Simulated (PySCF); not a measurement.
# H3O3Ti: the SCF solver's settings

Aim: find out which solver settings change the answer for H3O3Ti.

Method: each script names its method and basis; program: PySCF 2.14.0.

4 further runs of the same task are left out: 4 that didn't finish.

**1. The starting structure**

H3O3Ti: 7 atoms, charge 0, spin multiplicity 2.

Bond lengths: Ti1–O2 1.788 Å, Ti1–O3 1.788 Å, Ti1–O4 1.788 Å, O2–H5 0.958 Å, O3–H6 0.958 Å, O4–H7 0.958 Å. Angles: O2–Ti1–O3 120.0°, O2–Ti1–O4 120.0°, O3–Ti1–O4 120.0°, Ti1–O2–H5 152.0°, Ti1–O3–H6 152.0°, Ti1–O4–H7 152.0°.

As a file:

```
Ti    0.00000    0.00000    0.00000
O     1.78340   -0.12880    0.00000
O    -0.78020    1.60880    0.00000
O    -1.00320   -1.48010    0.00000
H     2.59420   -0.63820    0.00000
H    -0.74440    2.56580    0.00000
H    -1.84980   -1.92760    0.00000
```

**2. The run that the others are compared with**

File input.py:

```python
from pyscf import gto, scf, mp

mol = gto.M(
    atom='Ti 0 0 0; O 1.7834 -0.1288 0; O -0.7802 1.6088 0; O -1.0032 -1.4801 0; H 2.5942 -0.6382 0; H -0.7444 2.5658 0; H -1.8498 -1.9276 0',
    basis='x2c-svpall',
    charge=0,
    spin=1,
    verbose=3,
)
mf = scf.UHF(mol)
mf = mf.sfx2c1e()
mf.kernel()
mp.MP2(mf, frozen=8).kernel()
mf.dip_moment()
print('orbital energies (hartree):', [e[max(0, n-3):n+3].round(4) for e, n in zip(mf.mo_energy, mol.nelec)])
```

The run is started by

```sh
$ OMP_NUM_THREADS=1 python input.py
```

The log of this run is left out.

In short: E(SCF) = -1079.116115 Eh, E(MP2) − E(SCF) = -0.82111 Eh, ⟨S²⟩ = 0.755, μ = 0.00 D (of the SCF density).

No search for the lowest state was made; open d or f shells can end in a higher solution.

**3. Second-order solver on**

Variant 1 changes second-order solver: off → on.

Edit input.py of step 2 so:

```diff
@@ -11,2 +11,3 @@
 mf = mf.sfx2c1e()
+mf = mf.newton()
 mf.kernel()
```

The run is started by

```sh
$ OMP_NUM_THREADS=1 python input.py
```

Log:

```text
WARN: HOMO -0.104140273413693 >= LUMO -0.104140273413693

converged SCF energy = -1079.11611506477  <S^2> = 0.75478795  2S+1 = 2.0047822
E(UMP2) = -1079.93722810263  E_corr = -0.821113037856932
E(SCS-UMP2) = -1079.89978119674  E_corr = -0.78366613197192
Dipole moment(X, Y, Z, Debye): -0.00009,  0.00061,  0.00000
orbital energies (hartree): [array([-0.4797, -0.4774, -0.4053,  0.0596,  0.1825,  0.1825]), array([-0.4953, -0.4849, -0.4757,  0.05  ,  0.1499,  0.1992])]
```

Wall time 8.9 s (1 thread of Arm Neoverse N1, shared host); peak memory 0.26 GiB.

Result: E(SCF) = -1079.116115 Eh (no change), E(MP2) − E(SCF) = -0.82111 Eh, ⟨S²⟩ = 0.755, μ = 0.00 D (of the SCF density).

**4. Initial guess huckel**

Variant 2 changes initial guess: minao → huckel.

Edit input.py of step 2 so:

```diff
@@ -11,2 +11,3 @@
 mf = mf.sfx2c1e()
+mf.init_guess = 'huckel'
 mf.kernel()
```

The run is started by

```sh
$ OMP_NUM_THREADS=1 python input.py
```

Log:

```text
WARN: HOMO -0.0719198456278346 >= LUMO -0.0719198456278346

converged SCF energy = -1079.11611506479  <S^2> = 0.75478749  2S+1 = 2.0047818
E(UMP2) = -1079.93722843594  E_corr = -0.821113371147717
E(SCS-UMP2) = -1079.89978151187  E_corr = -0.783666447078783
Dipole moment(X, Y, Z, Debye): -0.00010,  0.00060,  0.00000
orbital energies (hartree): [array([-0.4797, -0.4774, -0.4053,  0.0596,  0.1825,  0.1825]), array([-0.4953, -0.4849, -0.4757,  0.05  ,  0.1499,  0.1992])]
```

Run time: 7 s. Hardware: 1 thread of Arm Neoverse N1, shared host.

Outcome: E(SCF) = -1079.116115 Eh (no change), E(MP2) − E(SCF) = -0.82111 Eh, ⟨S²⟩ = 0.755, μ = 0.00 D (of the SCF density).

**5. Comparison**

| run | E(SCF) (hartree) | from base (eV) | gap, α spin (eV) | SCF dipole (D) | after the SCF |
| --- | --- | --- | --- | --- | --- |
| base | -1079.116115 | 0 | 12.65 | 0.00 | MP2 correlation -22.344 eV, core frozen |
| second-order solver on | -1079.116115 | 0.0000 | 12.65 | 0.00 | MP2 correlation -22.344 eV, core frozen |
| initial guess huckel | -1079.116115 | 0.0000 | 12.65 | 0.00 | MP2 correlation -22.344 eV, core frozen |

Wall time on 1 thread of Arm Neoverse N1, shared host, start-up included: base 6.9 s; second-order solver on 8.9 s; initial guess huckel 7 s.

No change of the SCF energy comes from second-order solver on or initial guess huckel.
